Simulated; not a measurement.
# TaGe3: a trial structure relaxed, part 2 of 2

Aim: relax a trial structure of TaGe3 and see where it ends.

DFT PBE, scalar-relativistic, plane waves, PAW. Earlier steps stand in the parts before.

## (3) Relaxation on the finer mesh

Input file input.yaml:

```yaml
crystal:
  lattice:
    - [4.16446437, 0.0, 0.0]
    - [0.0, 4.16446437, 0.0]
    - [0.0, 0.0, 4.06250104]
  atoms:
    - { symbol: Ta, position: [0.0, 0.0, 0.0] }
    - { symbol: Ge, position: [0.0, 0.5, 0.5] }
    - { symbol: Ge, position: [0.5, 0.0, 0.5] }
    - { symbol: Ge, position: [0.5, 0.5, 0.0] }
basis:
  ecutwfc: 420
kpoints:
  mp_grid: { grid: [12, 12, 12] }
hamiltonian:
  xc: pbe
scf:
  occupations: { method: gaussian, width: 0.1 }
output:
  forces: true
  stress: true
  eigenvalues: true
  write_density: true
  write_potential: true
  elf: true
  volumetric_format: npy
relax:
  adjacent_minimum: "off"
  f_tol: 0.01
  max_steps: 80
  cell: { stress_tol: 0.05 }
```

Run with:

```sh
dft run input.yaml --threads 1 --pin off --max-ram 2560MiB --backend cpu --events-out ev --progress --plain --runs-dir out
```

Log:

```text
Warning: RAYON_NUM_THREADS=1 ignored (pool sized by the plan → 1); use --threads N
Engine: dft, x86_64-unknown-linux-gnu
Pseudopotentials: kind: paw
Pseudopotential: Ta, paw, valence charge 13, recommended cutoff 420 eV (normal), Ta.paw
Pseudopotential: Ge, paw, valence charge 14, recommended cutoff 420 eV (normal), Ge.paw
Functional definition: PBE
  parameter kappa = 0.804
  parameter beta = 0.06672455060314922
  exchange = pbe_x(kappa = kappa, mu = beta*pi^2/3)
  correlation = pbe_c(beta = beta)
Crystal: 4 atoms, lattice volume = 70.455 Å³
Basis set: ecut = 420 eV, 1357 PW (Γ), exchange–correlation on 60×60×60 points (8 copies of the dense FFT grid, shifted against one another)
Bands: 33, of which v1, the nominal top of the filled ones, is band 28 counted from 1 (27 counted from 0)
Symmetry: 16 space group operations
Space group: P4/mmm (ITA 123), of the structure as read, at distance tolerance 4.1e-5 Å
k-points: 196 of 1728
Non-local potential: Ta, projectors of the file, l = 0: 3, l = 1: 2, l = 2: 2, l = 3: 1
Non-local potential: Ge, projectors of the file, l = 0: 2, l = 1: 2, l = 2: 3, l = 3: 1
PAW form: soft (Blöchl's): semilocal exchange-correlation on the pseudo side does not see the compensation charge
PAW one-centre angular grid: Ta, 590 points (default); XC on 64 Gauss nodes
PAW one-centre angular grid: Ge, 590 points (default); XC on 64 Gauss nodes
Initial density: superposition of atomic densities (neutral atoms: chi_scale 0, normalization atom), corrected by the library's trained network
Initial wavefunctions: pseudopotential atomic-orbital guess
Functional: x = pbe(κ = 0.804, μ = 0.2195149727645171), c = pbe(β = 0.06672455060314922)
SCF iter   1: F=—  HF=-22815.624852 eV  |F-HF|=—  |Δ(HF+E_count)|=         —  Δρ=3.62e-3  dr2=1.06e-2  ethr=1.77e-3  ⟨swp⟩=5.4  Hψ=27227  notcnv=0
preconditioner: auto → Kerker (q_TF=auto, 2.618 Å⁻¹)  [metal: Δε(μ)=0.012 eV  Ē_g=19.516 eV  σ=0.100 eV  W_gap=0.07  n_scr=18 (ndim 8)  ℏωp=30.3 eV  f_vac=0.000  D(μ)=3.88/eV (n_scr^D=32)]
SCF iter   2: F=—  HF=-22815.624848 eV  |F-HF|=—  |Δ(HF+E_count)|=   3.64e-6  Δρ=2.10e-3  dr2=3.08e-3  ethr=1.92e-5  ⟨swp⟩=1.0  Hψ=8082  notcnv=0
SCF iter   3: F=—  HF=-22815.624837 eV  |F-HF|=—  |Δ(HF+E_count)|=   1.13e-5  Δρ=6.38e-4  dr2=5.15e-4  ethr=5.61e-6  ⟨swp⟩=2.6  Hψ=9921  notcnv=0
SCF iter   4: F=—  HF=-22815.624703 eV  |F-HF|=—  |Δ(HF+E_count)|=   1.34e-4  Δρ=2.24e-4  dr2=3.25e-5  ethr=9.36e-7  ⟨swp⟩=2.0  Hψ=10924  notcnv=0
SCF iter   5: F=—  HF=-22815.624730 eV  |F-HF|=—  |Δ(HF+E_count)|=   2.68e-5  Δρ=1.19e-4  dr2=5.51e-6  ethr=5.91e-8  ⟨swp⟩=2.0  Hψ=10823  notcnv=0
SCF iter   6: F=—  HF=-22815.624732 eV  |F-HF|=—  |Δ(HF+E_count)|=   2.25e-6  Δρ=1.70e-5  dr2=2.42e-7  ethr=1.00e-8  ⟨swp⟩=2.0  Hψ=7954  notcnv=0
SCF iter   7: F=-22815.624732 eV  HF=-22815.624732 eV  |F-HF|=5.09e-11  |Δ(HF+E_count)|=   4.64e-8  Δρ=2.38e-6  dr2=3.38e-9  ethr=1.82e-10  ⟨swp⟩=8.9  Hψ=38337  notcnv=0
SCF 1 converged in 7 iterations: F = -22815.624732 eV  dr2 = 3.38e-9
relax step   1: F+E_penalty+E_count = -22815.62473196 eV  Δ(F+E_penalty+E_count) = +0.000e0 eV  max|allowed force component| = 1.735e-29 eV/Å  Δτ_max = 0.0000 Å  P = -0.481 GPa  Ω = 70.455 Å³  (7 SCF iters, dr2 threshold 1.00e-7 eV, accepted)
Crystal: 4 atoms, lattice volume = 69.746 Å³
Basis set: ecut = 420 eV, 1337 PW (Γ), exchange–correlation on 60×60×60 points (8 copies of the dense FFT grid, shifted against one another)
Initial density: handed on by an earlier stage of this run
Initial wavefunctions: those handed on with the density
iter 1 solved again at ethr=1.97e-5 eV; its pass at ethr=3.10e-3 eV (dr2=1.08e-2 eV) is discarded
SCF iter   1: F=—  HF=-22815.688118 eV  |F-HF|=—  |Δ(HF+E_count)|=         —  Δρ=3.74e-3  dr2=1.10e-2  ethr=1.97e-5  ⟨swp⟩=1.7  Hψ=30599  notcnv=0
preconditioner: auto → Kerker (q_TF=auto, 2.622 Å⁻¹)  [metal: Δε(μ)=0.006 eV  Ē_g=19.509 eV  σ=0.100 eV  W_gap=0.03  n_scr=18 (ndim 8)  ℏωp=30.5 eV  f_vac=0.000  D(μ)=3.44/eV (n_scr^D=30)]
SCF iter   2: F=—  HF=-22815.687065 eV  |F-HF|=—  |Δ(HF+E_count)|=   1.05e-3  Δρ=2.17e-3  dr2=2.77e-3  ethr=1.97e-5  ⟨swp⟩=1.6  Hψ=6643  notcnv=0
SCF iter   3: F=—  HF=-22815.686818 eV  |F-HF|=—  |Δ(HF+E_count)|=   2.47e-4  Δρ=6.68e-4  dr2=3.69e-4  ethr=5.04e-6  ⟨swp⟩=1.9  Hψ=8483  notcnv=0
SCF iter   4: F=—  HF=-22815.686813 eV  |F-HF|=—  |Δ(HF+E_count)|=   5.19e-6  Δρ=1.44e-4  dr2=1.01e-5  ethr=6.71e-7  ⟨swp⟩=2.0  Hψ=11085  notcnv=0
SCF iter   5: F=—  HF=-22815.686804 eV  |F-HF|=—  |Δ(HF+E_count)|=   9.27e-6  Δρ=6.34e-5  dr2=1.61e-6  ethr=1.84e-8  ⟨swp⟩=2.0  Hψ=11043  notcnv=0
SCF iter   6: F=-22815.686804 eV  HF=-22815.686804 eV  |F-HF|=5.62e-8  |Δ(HF+E_count)|=   2.38e-7  Δρ=9.79e-6  dr2=1.10e-7  ethr=7.27e-10  ⟨swp⟩=9.1  Hψ=44023  notcnv=0
SCF 2 converged in 6 iterations: F = -22815.686804 eV  dr2 = 1.10e-7
relax step   2: F+E_penalty+E_count = -22815.68680370 eV  Δ(F+E_penalty+E_count) = -6.207e-2 eV  max|allowed force component| = 7.691e-30 eV/Å  Δτ_max = 0.0000 Å  P = +0.406 GPa  Ω = 69.746 Å³  energy of the carried Pulay correction = +1.852e-4 eV  (6 SCF iters, dr2 threshold 4.00e-7 eV, accepted)
Crystal: 4 atoms, lattice volume = 69.407 Å³
Basis set: ecut = 420 eV, 1349 PW (Γ), exchange–correlation on 60×60×60 points (8 copies of the dense FFT grid, shifted against one another)
iter 1 solved again at ethr=4.74e-5 eV; its pass at ethr=3.10e-3 eV (dr2=2.61e-2 eV) is discarded
SCF iter   1: F=—  HF=-22815.853758 eV  |F-HF|=—  |Δ(HF+E_count)|=         —  Δρ=5.42e-3  dr2=2.70e-2  ethr=4.74e-5  ⟨swp⟩=1.2  Hψ=34936  notcnv=0
preconditioner: auto → Kerker (q_TF=auto, 2.625 Å⁻¹)  [metal: Δε(μ)=0.012 eV  Ē_g=19.549 eV  σ=0.100 eV  W_gap=0.07  n_scr=18 (ndim 8)  ℏωp=30.6 eV  f_vac=0.000  D(μ)=3.65/eV (n_scr^D=30)]
SCF iter   2: F=—  HF=-22815.850628 eV  |F-HF|=—  |Δ(HF+E_count)|=   3.13e-3  Δρ=3.14e-3  dr2=7.00e-3  ethr=4.74e-5  ⟨swp⟩=1.6  Hψ=6660  notcnv=0
SCF iter   3: F=—  HF=-22815.849589 eV  |F-HF|=—  |Δ(HF+E_count)|=   1.04e-3  Δρ=9.66e-4  dr2=9.03e-4  ethr=1.27e-5  ⟨swp⟩=2.2  Hψ=8170  notcnv=0
SCF iter   4: F=—  HF=-22815.849421 eV  |F-HF|=—  |Δ(HF+E_count)|=   1.68e-4  Δρ=2.52e-4  dr2=3.07e-5  ethr=1.64e-6  ⟨swp⟩=2.0  Hψ=11098  notcnv=0
SCF iter   5: F=—  HF=-22815.849476 eV  |F-HF|=—  |Δ(HF+E_count)|=   5.48e-5  Δρ=1.15e-4  dr2=4.70e-6  ethr=5.58e-8  ⟨swp⟩=2.0  Hψ=11056  notcnv=0
SCF iter   6: F=-22815.849476 eV  HF=-22815.849476 eV  |F-HF|=1.02e-7  |Δ(HF+E_count)|=   4.08e-7  Δρ=1.80e-5  dr2=2.32e-7  ethr=7.27e-10  ⟨swp⟩=7.3  Hψ=43287  notcnv=0
the search or the solves at the SCF's close seem to have found levels that the self-consistency loop had missed (the run counts 2). By its estimate they hold under 1e-12 electrons; where the run keeps them, the occupations were computed again with them
SCF 3 converged in 6 iterations: F = -22815.849476 eV  dr2 = 2.32e-7
relax step   3: F+E_penalty+E_count = -22815.84947590 eV  Δ(F+E_penalty+E_count) = -1.627e-1 eV  max|allowed force component| = 1.558e-29 eV/Å  Δτ_max = 0.0000 Å  P = +0.592 GPa  Ω = 69.407 Å³  energy of the carried Pulay correction = +2.557e-4 eV  (6 SCF iters, dr2 threshold 4.00e-7 eV, accepted)
[... from here on, the SCF cycles and remarks between the steps are left out ...]
relax step   4: F+E_penalty+E_count = -22816.02375264 eV  Δ(F+E_penalty+E_count) = -1.743e-1 eV  max|allowed force component| = 1.262e-29 eV/Å  Δτ_max = 0.0000 Å  P = +0.670 GPa  Ω = 69.140 Å³  energy of the carried Pulay correction = +3.059e-4 eV  (6 SCF iters, dr2 threshold 4.00e-7 eV, accepted)
relax step   5: F+E_penalty+E_count = -22816.09629367 eV  Δ(F+E_penalty+E_count) = -7.254e-2 eV  max|allowed force component| = 1.213e-29 eV/Å  Δτ_max = 0.0000 Å  P = +0.977 GPa  Ω = 68.897 Å³  energy of the carried Pulay correction = +3.490e-4 eV  (6 SCF iters, dr2 threshold 4.00e-7 eV, accepted)
relax step   6: F+E_penalty+E_count = -22816.09517994 eV  Δ(F+E_penalty+E_count) = +1.114e-3 eV  max|allowed force component| = 1.400e-29 eV/Å  Δτ_max = 0.0000 Å  P = -1.296 GPa  Ω = 70.285 Å³  energy of the carried Pulay correction = -4.651e-5 eV  (6 SCF iters, dr2 threshold 4.00e-7 eV, rejected (line search))
relax step   7: F+E_penalty+E_count = -22816.09876031 eV  Δ(F+E_penalty+E_count) = -2.467e-3 eV  max|allowed force component| = 2.996e-29 eV/Å  Δτ_max = 0.0000 Å  P = +0.087 GPa  Ω = 69.421 Å³  energy of the carried Pulay correction = +1.995e-4 eV  (9 SCF iters, accepted)
relax step   8: F+E_penalty+E_count = -22816.09880269 eV  Δ(F+E_penalty+E_count) = -4.238e-5 eV  max|allowed force component| = 5.128e-30 eV/Å  Δτ_max = 0.0000 Å  P = -0.001 GPa  Ω = 69.474 Å³  energy of the carried Pulay correction = +1.847e-4 eV  (4 SCF iters, dr2 threshold 1.06e-7 eV, accepted)
relax step   9: F+E_penalty+E_count = -22816.10510672 eV  Δ(F+E_penalty+E_count) = -6.304e-3 eV  max|allowed force component| = 1.331e-29 eV/Å  Δτ_max = 0.0000 Å  P = +0.172 GPa  Ω = 69.474 Å³  stress off target by 2.69e-1 GPa  SCF on the basis re-selected at this cell (its energy is not comparable with the rows above)  (9 SCF iters)
relax step  10: F+E_penalty+E_count = -22816.10525610 eV  Δ(F+E_penalty+E_count) = -1.494e-4 eV  max|allowed force component| = 4.733e-30 eV/Å  Δτ_max = 0.0000 Å  P = -0.007 GPa  Ω = 69.589 Å³  energy of the carried Pulay correction = -2.940e-5 eV  (4 SCF iters, dr2 threshold 1.81e-7 eV, accepted)
iter 1 solved again at ethr=5.89e-9 eV; its pass at ethr=3.10e-3 eV (dr2=3.24e-6 eV) is discarded
SCF iter   1: F=—  HF=-22816.105046 eV  |F-HF|=—  |Δ(HF+E_count)|=         —  Δρ=2.22e-4  dr2=8.03e-7  ethr=5.89e-9  ⟨swp⟩=3.5  Hψ=45551  notcnv=0
preconditioner: auto → Kerker (q_TF=auto, 2.623 Å⁻¹)  [metal: Δε(μ)=0.009 eV  Ē_g=19.617 eV  σ=0.100 eV  W_gap=0.05  n_scr=18 (ndim 8)  ℏωp=30.5 eV  f_vac=0.000  D(μ)=2.51/eV (n_scr^D=18)]
SCF iter   2: F=—  HF=-22816.105262 eV  |F-HF|=—  |Δ(HF+E_count)|=   2.16e-4  Δρ=1.13e-4  dr2=2.26e-7  ethr=1.46e-9  ⟨swp⟩=2.7  Hψ=10866  notcnv=0
SCF iter   3: F=—  HF=-22816.105288 eV  |F-HF|=—  |Δ(HF+E_count)|=   2.64e-5  Δρ=1.32e-5  dr2=1.57e-8  ethr=4.11e-10  ⟨swp⟩=1.5  Hψ=8717  notcnv=0
SCF iter   4: F=—  HF=-22816.105288 eV  |F-HF|=—  |Δ(HF+E_count)|=   3.25e-7  Δρ=2.43e-6  dr2=2.96e-9  ethr=2.86e-11  ⟨swp⟩=2.0  Hψ=10957  notcnv=0
SCF iter   5: F=-22816.105288 eV  HF=-22816.105288 eV  |F-HF|=7.28e-12  |Δ(HF+E_count)|=   6.57e-9  Δρ=2.17e-7  dr2=2.32e-11  ethr=1.00e-12  ⟨swp⟩=4.5  Hψ=31713  notcnv=0
SCF 11 converged in 5 iterations: F = -22816.105288 eV  dr2 = 2.32e-11
relax step  11: F+E_penalty+E_count = -22816.10528840 eV  Δ(F+E_penalty+E_count) = -3.230e-5 eV  max|allowed force component| = 6.409e-30 eV/Å  Δτ_max = 0.0000 Å  P = -0.007 GPa  Ω = 69.589 Å³  stress off target by 7.47e-3 GPa  SCF on the basis re-selected at this cell (its energy is not comparable with the rows above)  (5 SCF iters)
basis re-selected at this cell: Δ(F+E_penalty+E_count) = -3.230e-5 eV, ΔP = +0.000 GPa vs the last step (what re-selecting the basis moved, of the pressure what is left beyond the Pulay correction that the steps carried, after the strain that the cell walked since its last selection, with what the two solves' SCF thresholds leave and, on support functions, any second-order correction that the steps lacked; it is no measure of the basis error at this ecutwfc). This SCF's stress stands 7.47e-3 GPa from its target on what of the cell is left free (relax.cell.stress_tol is 5.00e-2 GPa) and its largest allowed force component is 6.41e-30 eV/Å (relax.f_tol is 1.00e-2 eV/Å): within both
SCF converged after 5 iterations
Free energy (F): -22816.105288 eV
Harris-Foulkes:  -22816.105288 eV  (|F-HF|=7.28e-12)
Internal energy: -22816.092721 eV  (E = F + TS)
E sigma→0 (E₀):  -22816.099005 eV
Entropy (-TS):   -0.012568 eV (-3.142 meV/atom)
Fermi energy:    14.420366 eV
--- Per-component energies (eV) ---
  E_band       = -375.975286
  E_kinetic    = 699.397737
  E_local      = -6722.726689  (includes V_loc(G=0)·N_el)
  E_nonlocal   = 1264.507696
  E_hartree    = 2911.258272
  E_xc         = -446.273489
  E_vxc        = -399.281363  (∫ρ·V_xc dr)
  E_paw        = -14450.016092  (= ΣΔE_a)
  E_vpaw       = -1040.390361  (= ΣTr[D̂ρ^β])
  E_aug_tail   = 0.001080  (compensation charges beyond the density's cutoff)
  E_ewald      = -6072.241235
  E_smearing   = -0.012568  (= −TS)
  E_closure    = -0.000000  (closes the sum)
  Σ components = -22816.105288   (vs F -22816.105288, Δ=0.00e0)
--- Forces (eV/Å), atoms counted from 1 ---
  atom   1  Ta     0.00000000    -0.00000000     0.00000000
  atom   2  Ge    -0.00000000     0.00000000     0.00000000
  atom   3  Ge    -0.00000000     0.00000000     0.00000000
  atom   4  Ge     0.00000000    -0.00000000     0.00000000
  max |Σ_I F_I| component: 7.10e-30 eV/Å
--- Stress (GPa, compression-positive) ---
       -0.006684       0.000000       0.000000
        0.000000      -0.006684       0.000000
        0.000000       0.000000      -0.007472
  P = ⅓ Tr σ = -0.0069 GPa (-0.069 kbar)
--- Band table (eV; the first three rows and the last of 196) ---
  k-point 0: bands = ["-54.0620", "-20.5673", "-20.5673", "-20.4539", "-10.3357", "-10.3357", "-10.3315", "-10.2908", "-10.2846", "-10.2534", "-10.2027", "-10.1941", "-10.1646", "-10.1495", "-10.1451", "-10.1451", "-10.1328", "-10.1328", "-10.0936", "1.1522", "6.3216", "8.8809", "9.5671", "9.5671", "13.3420", "13.7789", "14.0103", "15.3119", "15.3119", "15.4874", "15.4874", "17.1283", "17.1875"]
  k-point 1: bands = ["-54.0617", "-20.5663", "-20.5663", "-20.4659", "-10.3332", "-10.3332", "-10.3282", "-10.2890", "-10.2830", "-10.2521", "-10.2026", "-10.1956", "-10.1646", "-10.1477", "-10.1471", "-10.1471", "-10.1351", "-10.1351", "-10.0939", "1.2499", "6.4063", "8.8757", "9.6169", "9.6169", "13.0247", "13.6866", "13.8217", "14.5382", "14.5382", "16.3622", "16.3786", "16.3786", "18.0812"]
  k-point 2: bands = ["-54.0606", "-20.5633", "-20.5633", "-20.4985", "-10.3257", "-10.3257", "-10.3188", "-10.2838", "-10.2784", "-10.2486", "-10.2025", "-10.2001", "-10.1645", "-10.1565", "-10.1565", "-10.1429", "-10.1381", "-10.1381", "-10.0948", "1.5412", "6.6592", "8.7048", "9.7509", "9.7509", "12.0462", "13.8611", "13.8611", "13.9433", "13.9698", "14.9705", "17.3929", "17.3929", "19.3704"]
  k-point 195: bands = ["-54.0561", "-20.6254", "-20.5539", "-20.5539", "-10.3496", "-10.3293", "-10.3293", "-10.2764", "-10.2618", "-10.2076", "-10.2076", "-10.2007", "-10.1861", "-10.1861", "-10.1431", "-10.1426", "-10.1403", "-10.0977", "-10.0977", "5.9675", "5.9675", "6.4421", "8.4698", "9.5515", "9.5515", "10.7500", "13.3761", "14.8501", "15.8841", "16.4372", "16.4372", "18.1540", "18.8615"]
--- Relaxed structure (9 steps of the walk, 8 accepted, 2 SCFs on fresh bases) ---
  F+E_penalty+E_count = -22816.10528840 eV   max|allowed force component| = 6.409e-30 eV/Å   (the final SCF, on the basis selected at the relaxed cell)
  cell:  # Å, volume = 69.5893 Å³
    - [4.552506085463308, -8.131747051184108e-34, 0.0]
    - [-8.131747051184108e-34, 4.552506085463308, 0.0]
    - [0.0, 0.0, 3.3576960779428635]
  atoms:
    - { symbol: Ta, position: [1.5561143597077258e-34, 1.1575804003630364e-35, 0.0] }
    - { symbol: Ge, position: [-7.003065040967289e-36, 0.5, 0.49999999999999994] }
    - { symbol: Ge, position: [0.5, -1.142337937154159e-35, 0.49999999999999994] }
    - { symbol: Ge, position: [0.5, 0.5, 0.0] }
```

Run time: 2.5 min. Hardware: 1 thread of Intel Xeon 6975P-C (Granite Rapids), shared host; peak memory 0.67 GiB.

The steps of the relaxation:

| step | energy from step 1 (eV/cell) | largest force component (eV/Å) | pressure (GPa) | volume (Å³) |
| --- | --- | --- | --- | --- |
| 1 | 0.0000 | 0.0000 | -0.48 | 70.45 |
| 2 | -0.0621 | 0.0000 | 0.41 | 69.75 |
| 3 | -0.2247 | 0.0000 | 0.59 | 69.41 |
| 4 | -0.3990 | 0.0000 | 0.67 | 69.14 |
| 5 | -0.4716 | 0.0000 | 0.98 | 68.90 |
| 6 | -0.4704 | 0.0000 | -1.30 | 70.28 |
| 7 | -0.4740 | 0.0000 | 0.09 | 69.42 |
| 8 | -0.4741 | 0.0000 | 0.00 | 69.47 |
| 9 | -0.4804 | 0.0000 | 0.17 | 69.47 |
| 10 | -0.4805 | 0.0000 | -0.01 | 69.59 |
| 11 | -0.4806 | 0.0000 | -0.01 | 69.59 |

Step 1 is the start. Steps 9, 11 each repeat the geometry before them on a plane-wave basis chosen anew, so the energy can jump there without any move. Step 6 was tried and not accepted.

|  | before | after | change |
| --- | --- | --- | --- |
| a (Å) | 4.164 | 4.553 | +9.3 % |
| b (Å) | 4.164 | 4.553 | +9.3 % |
| c (Å) | 4.063 | 3.358 | -17.3 % |
| volume (Å³/atom) | 17.61 | 17.40 | -1.2 % |
| shortest distance (Å) | 2.909 | 2.828 | -2.8 % |
| space group (0.01 Å) | P4/mmm | P4/mmm | same |

The run keeps the 16 symmetry operations of the start, so it could not have lowered the symmetry.

Density in a lattice plane of the grid's cell (edges 4.55 and 3.36 Å, at 0.000 of the third edge), which holds Ta and Ge.

Ten even steps from ' ' (0.11 e/Å³) to '@' (45.00 e/Å³):
```
                                                
                                                
                                                
                                                
                        ..                      
                    ..==++==..                  
                    ::##@@##::                  
                    ..==++==..                  
                        ..                      
                                                
                                                
                                                
                                                
                                                
```
Columns run along the first of these edges and rows up along the second, over one cell in 24 and 14 even steps from the bottom left corner. Atoms in the plane (fractional): Ta at (0.00, 0.00), Ge at (0.50, 0.50).

ELF in the same plane.

Ten even steps from ' ' (0.00) to '@' (0.72):
```
--++%%@@%%==----======------======----==%%@@%%++
%%@@@@%%++----==++**++++++++++**++==----++%%@@@@
@@%%##++----==**####**++++++**####**==----++##%%
++==--::::==**####**++======++**####**==::::--==
::::::--==**####**++--::..::--++**####**==--::::
========++######++--..      ..--++######++======
==++==++**####**++--    ..    --++**####**++==++
========++######++--..      ..--++######++======
::::::--==**####**++--::..::--++**####**==--::::
++==--::::==**####**++======++**####**==::::--==
@@%%##++----==**####**++++++**####**==----++##%%
%%@@@@%%++----==++**++++++++++**++==----++%%@@@@
--++%%@@%%==----======------======----==%%@@%%++
  ..##@@@@++----------::::::----------++@@@@##..
```
Columns run along the first of these edges and rows up along the second, over one cell in 24 and 14 even steps from the bottom left corner. Atoms in the plane (fractional): Ta at (0.00, 0.00), Ge at (0.50, 0.50).

Both are smooth fields of the valence electrons: close to the nuclei they are not physical.

Maxima of ELF outside the ion cores: 0.59 on the Ge–Ta line, 1.2 Å from Ge; 0.59 beside Ge, off the lines to its neighbours, 1.3 Å from Ge.

## (4) Changed: eigensolver.kind davidson

Input file input.yaml:

```yaml
crystal:
  lattice:
    - [4.5525060855, 0.0, 0.0]
    - [0.0, 4.5525060855, 0.0]
    - [0.0, 0.0, 3.3576960779]
  atoms:
    - { symbol: Ta, position: [0.0, 0.0, 0.0] }
    - { symbol: Ge, position: [0.0, 0.5, 0.5] }
    - { symbol: Ge, position: [0.5, 0.0, 0.5] }
    - { symbol: Ge, position: [0.5, 0.5, 0.0] }
basis:
  ecutwfc: 420
kpoints:
  mp_grid: { grid: [12, 12, 12] }
hamiltonian:
  xc: pbe
scf:
  occupations: { method: gaussian, width: 0.1 }
  eigensolver: { kind: davidson }
output:
  forces: true
  eigenvalues: true
  stress: true
```

Run with:

```sh
dft run input.yaml --threads 1 --pin off --max-ram 2560MiB --backend cpu --events-out ev --progress --plain --runs-dir out
```

Log, shortened:

```text
Warning: RAYON_NUM_THREADS=1 ignored (pool sized by the plan → 1); use --threads N
[...]
[... 4 set-up lines as earlier in the session ...]
[...]
Crystal: 4 atoms, lattice volume = 69.589 Å³
Basis set: ecut = 420 eV, 1379 PW (Γ), exchange–correlation on 64×64×48 points (8 copies of the dense FFT grid, shifted against one another)
Bands: 33, of which v1, the nominal top of the filled ones, is band 28 counted from 1 (27 counted from 0)
[... 2 set-up lines as earlier in the session ...]
k-points: 196 of 1728
[...]
SCF iter   1: F=—  HF=-22816.103826 eV  |F-HF|=—  |Δ(HF+E_count)|=         —  Δρ=3.22e-3  dr2=6.25e-3  ethr=1.77e-3  ⟨swp⟩=5.3  Hψ=25090  notcnv=0
[...]
SCF iter   6: F=-22816.105288 eV  HF=-22816.105288 eV  |F-HF|=2.79e-8  |Δ(HF+E_count)|=   1.47e-7  Δρ=7.68e-6  dr2=3.92e-8  ethr=2.43e-9  ⟨swp⟩=3.1  Hψ=13610  notcnv=0
[...]
SCF converged after 6 iterations
Free energy (F): -22816.105288 eV
[...]
E sigma→0 (E₀):  -22816.099005 eV
Entropy (-TS):   -0.012567 eV (-3.142 meV/atom)
Fermi energy:    14.420386 eV
[...]
--- Forces (eV/Å), atoms counted from 1 ---
  atom   1  Ta    -0.00000000     0.00000000     0.00000000
  atom   2  Ge     0.00000000     0.00000000     0.00000000
  atom   3  Ge     0.00000000     0.00000000     0.00000000
  atom   4  Ge     0.00000000     0.00000000     0.00000000
[...]
--- Stress (GPa, compression-positive) ---
       -0.006565       0.000000       0.000000
        0.000000      -0.006565       0.000000
        0.000000       0.000000      -0.007121
  P = ⅓ Tr σ = -0.0068 GPa (-0.068 kbar)
--- Band table (eV; the first three rows and the last of 196) ---
[...]
```

Run time: 15 s. Hardware: 1 thread of Intel Xeon 6975P-C (Granite Rapids), shared host; peak memory 0.57 GiB.

| run | ending | energy change | pressure (GPa) | gap (eV) | force (eV/Å) | cycles | time |
| --- | --- | --- | --- | --- | --- | --- | --- |
| step 3 | converged | 0 | 0.0 | 0.00 | 0.00 | - | 2.5 min |
| variant | converged | 0.0 meV/atom | 0.0 | 0.00 | 0.00 | 6 | 15 s |

The changed solver doesn't alter the result here (within 0.5 meV/atom).

## (5) Results

What follows sums up all 2 parts. Changes of volume or cell count from the first structure of part 1.

| quantity | value |
| --- | --- |
| symmetry at the end (tolerance 0.05 Å) | space group P4/mmm (No. 123) |
| conventional cell | a = 4.553 Å, b = 4.553 Å, c = 3.358 Å, α = 90.00°, β = 90.00°, γ = 90.00° |
| volume | 17.40 Å³/atom |
| energy over the elements | +0.27 eV/atom |
| gap on the mesh | none (metal) |

**Reading.** The space group P4/mmm (No. 123) is kept, and the volume per atom shrinks by 1.2 % from the first guess. With a positive formation energy it can't be a ground state. No finished test with a distortion of lower symmetry is shown, so the end may be a saddle point. Spin-orbit coupling is left out for Ta.
